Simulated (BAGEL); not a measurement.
# UHF/6-31G(d) (density fitting with qzvpp-jkfit, spherical functions) run of C2H6MgN (SMILES C[N](C)[Mg])

Aim: the vertical doublet–quartet gap of C2H6MgN at UHF/6-31G* (density fitting with qzvpp-jkfit, spherical functions), from 2 runs. 

The calculation is run with BAGEL 1.2.2.

2 further runs of the same task are left out: 2 set aside as unsound or not needed. Runs told in other sessions of the task aren't counted.

## (1) Starting point

The species is C2H6MgN (10 atoms), meant as a doublet with charge 0. As SMILES, `C[N](C)[Mg]`. Geometry: relaxed at PBE0-D4/def2-TZVP.

Bond lengths: C1–N2 1.437 Å, N2–C3 1.437 Å, N2–Mg4 1.913 Å, C1–H5 1.104 Å, C1–H6 1.097 Å, C1–H7 1.104 Å, C3–H8 1.097 Å, C3–H9 1.104 Å, C3–H10 1.104 Å. Some angles: C1–N2–C3 111.0°, C1–N2–Mg4 124.5°, C3–N2–Mg4 124.5°, N2–C1–H5 112.5°, N2–C1–H6 111.4°, N2–C1–H7 112.4°, N2–C3–H8 111.4°, N2–C3–H9 112.5°, N2–C3–H10 112.5°, H5–C1–H6 106.9°.

## (2) A single-point energy at UHF/6-31G(d) (density fitting with qzvpp-jkfit, spherical functions)

job.json

```json
{ "bagel": [

{
  "title": "molecule",
  "basis": "6-31gs.json",
  "df_basis": "qzvpp-jkfit",
  "angstrom": true,
  "geometry": [
    { "atom": "C", "xyz": [   -0.423900,    1.110100,   -0.128400 ] },
    { "atom": "N", "xyz": [   -0.433000,   -0.320700,   -0.257200 ] },
    { "atom": "C", "xyz": [    0.753700,   -0.896200,    0.312200 ] },
    { "atom": "Mg", "xyz": [   -1.837600,   -1.325900,   -1.079500 ] },
    { "atom": "H", "xyz": [    0.438800,    1.574100,   -0.638200 ] },
    { "atom": "H", "xyz": [   -1.327200,    1.557100,   -0.560600 ] },
    { "atom": "H", "xyz": [   -0.376400,    1.438400,    0.924900 ] },
    { "atom": "H", "xyz": [    0.754100,   -1.988700,    0.218100 ] },
    { "atom": "H", "xyz": [    0.859500,   -0.667100,    1.387300 ] },
    { "atom": "H", "xyz": [    1.675100,   -0.532100,   -0.175700 ] }
  ]
},
{
  "title": "uhf",
  "nopen": 1
},
{
  "title": "print",
  "file": "orbitals.molden",
  "orbitals": true
}

]}
```

The basis set 6-31G* is read from a file made from the Basis Set Exchange's data (not shown).

Launch:

```sh
$ BAGEL_NUM_THREADS=1 BAGEL job.json > job.out
```

The log of the run:

```text
* using 1 threads per process

  ===============================================================
  ===============================================================

  *** Geometry ***

  { "atom" : "C", "xyz" : [     -0.801055,      2.097785,     -0.242641 ] },
  { "atom" : "N", "xyz" : [     -0.818251,     -0.606035,     -0.486038 ] },
  { "atom" : "C", "xyz" : [      1.424287,     -1.693573,      0.589972 ] },
  { "atom" : "Mg", "xyz" : [     -3.472561,     -2.505588,     -2.039959 ] },
  { "atom" : "H", "xyz" : [      0.829212,      2.974618,     -1.206023 ] },
  { "atom" : "H", "xyz" : [     -2.508045,      2.942493,     -1.059380 ] },
  { "atom" : "H", "xyz" : [     -0.711293,      2.718182,      1.747808 ] },
  { "atom" : "H", "xyz" : [      1.425042,     -3.758098,      0.412149 ] },
  { "atom" : "H", "xyz" : [      1.624220,     -1.260636,      2.621617 ] },
  { "atom" : "H", "xyz" : [      3.165480,     -1.005523,     -0.332025 ] },

  Number of auxiliary basis functions:      447

  Since a DF basis is specified, we compute 2- and 3-index integrals:
    o Being stored without compression. Storage requirement is 0.019 GB

  Number of basis functions:       72
  Number of electrons      :       37

    * METHOD: MOLECULE                             0.15

  *** Open-shell HF ***

  === Nuclear Repulsion ===
   136.7156179414

      * DIIS with orbital gradients will be used.

  === UHF iteration (6-31gs.json) ===
      0       -333.02703464          0.04240875           0.06
      1       -333.15002966          0.03174078           0.06
      2       -333.19948909          0.02239905           0.06
      3       -333.24339112          0.00155142           0.06
      4       -333.24446225          0.00061504           0.06
      5       -333.24462925          0.00019582           0.06
      6       -333.24468546          0.00004847           0.06
      7       -333.24469198          0.00001297           0.06
      8       -333.24469299          0.00000703           0.06
      9       -333.24469338          0.00000375           0.05
     10       -333.24469348          0.00000153           0.06
     11       -333.24469351          0.00000071           0.06
     12       -333.24469352          0.00000034           0.06
     13       -333.24469352          0.00000015           0.05
     14       -333.24469352          0.00000009           0.05
     15       -333.24469352          0.00000004           0.05
     16       -333.24469352          0.00000003           0.05
     17       -333.24469352          0.00000002           0.05
     18       -333.24469352          0.00000001           0.05
    * SCF iteration converged.

    * S^2 (UHF) is 0.7518

    * Permanent dipole moment:
           (    0.395185,     0.282854,     0.231767) a.u.

    * METHOD: UHF                                  1.15

    * METHOD: PRINT                                0.01

  ===============================================================
```

Run time: 1.6 s. Hardware: 1 thread of AMD EPYC 9R45 (Zen 5), shared host.

## (3) The quartet at the same level

calc.json

```json
{ "bagel": [

{
  "title": "molecule",
  "basis": "6-31gs.json",
  "df_basis": "qzvpp-jkfit",
  "angstrom": true,
  "geometry": [
    { "atom": "C", "xyz": [   -0.423900,    1.110100,   -0.128400 ] },
    { "atom": "N", "xyz": [   -0.433000,   -0.320700,   -0.257200 ] },
    { "atom": "C", "xyz": [    0.753700,   -0.896200,    0.312200 ] },
    { "atom": "Mg", "xyz": [   -1.837600,   -1.325900,   -1.079500 ] },
    { "atom": "H", "xyz": [    0.438800,    1.574100,   -0.638200 ] },
    { "atom": "H", "xyz": [   -1.327200,    1.557100,   -0.560600 ] },
    { "atom": "H", "xyz": [   -0.376400,    1.438400,    0.924900 ] },
    { "atom": "H", "xyz": [    0.754100,   -1.988700,    0.218100 ] },
    { "atom": "H", "xyz": [    0.859500,   -0.667100,    1.387300 ] },
    { "atom": "H", "xyz": [    1.675100,   -0.532100,   -0.175700 ] }
  ]
},
{ "title": "uhf", "nopen": 3 },
{ "title": "print", "file": "orbitals.molden", "orbitals": true }

]}
```

The basis set 6-31G* is read from a file made from the Basis Set Exchange's data (not shown).

Launch:

```sh
$ BAGEL_NUM_THREADS=1 BAGEL calc.json > calc.out
```

The log of the run:

```text
* using 1 threads per process

  ===============================================================
  ===============================================================

  *** Geometry ***

  { "atom" : "C", "xyz" : [     -0.801055,      2.097785,     -0.242641 ] },
  { "atom" : "N", "xyz" : [     -0.818251,     -0.606035,     -0.486038 ] },
  { "atom" : "C", "xyz" : [      1.424287,     -1.693573,      0.589972 ] },
  { "atom" : "Mg", "xyz" : [     -3.472561,     -2.505588,     -2.039959 ] },
  { "atom" : "H", "xyz" : [      0.829212,      2.974618,     -1.206023 ] },
  { "atom" : "H", "xyz" : [     -2.508045,      2.942493,     -1.059380 ] },
  { "atom" : "H", "xyz" : [     -0.711293,      2.718182,      1.747808 ] },
  { "atom" : "H", "xyz" : [      1.425042,     -3.758098,      0.412149 ] },
  { "atom" : "H", "xyz" : [      1.624220,     -1.260636,      2.621617 ] },
  { "atom" : "H", "xyz" : [      3.165480,     -1.005523,     -0.332025 ] },

  Number of auxiliary basis functions:      447

  Since a DF basis is specified, we compute 2- and 3-index integrals:
    o Being stored without compression. Storage requirement is 0.019 GB

  Number of basis functions:       72
  Number of electrons      :       37

    * METHOD: MOLECULE                             0.15

  *** Open-shell HF ***

  === Nuclear Repulsion ===
   136.7156179414

      * DIIS with orbital gradients will be used.

  === UHF iteration (6-31gs.json) ===
      0       -332.99720442          0.02801893           0.06
      1       -333.12901582          0.01343213           0.06
      2       -333.15581097          0.00689457           0.06
      3       -333.16218337          0.00194882           0.06
      4       -333.16416533          0.00049855           0.06
      5       -333.16428124          0.00016501           0.06
      6       -333.16431197          0.00002793           0.06
      7       -333.16431627          0.00001126           0.06
      8       -333.16431797          0.00000351           0.06
      9       -333.16431826          0.00000168           0.06
     10       -333.16431833          0.00000076           0.06
     11       -333.16431834          0.00000038           0.06
     12       -333.16431835          0.00000013           0.06
     13       -333.16431835          0.00000006           0.05
     14       -333.16431835          0.00000004           0.06
     15       -333.16431835          0.00000002           0.06
     16       -333.16431835          0.00000001           0.05
    * SCF iteration converged.

    * S^2 (UHF) is 3.7621

    * Permanent dipole moment:
           (   -1.954012,    -1.398125,    -1.143082) a.u.

    * METHOD: UHF                                  1.06

    * METHOD: PRINT                                0.01

  ===============================================================
```

Run time: 1.4 s. Hardware: 1 thread of AMD EPYC 9R45 (Zen 5), shared host; peak memory 0.092 GiB.

## (4) What came out

At UHF/6-31G* (density fitting with qzvpp-jkfit, spherical functions):

| quantity | value |
| --- | --- |
| doublet: total energy | -333.24469 Eh |
| doublet: dipole moment | 1.37 D |
| doublet: ⟨S²⟩ | 0.752 |
| quartet: total energy | -333.16432 Eh |
| quartet: dipole moment | 6.76 D |
| quartet: ⟨S²⟩ | 3.762 |
| vertical energy of the quartet above the doublet | 2.187 eV |

What this shows: At this shape the quartet lies 2.19 eV (50 kcal/mol) above the doublet.
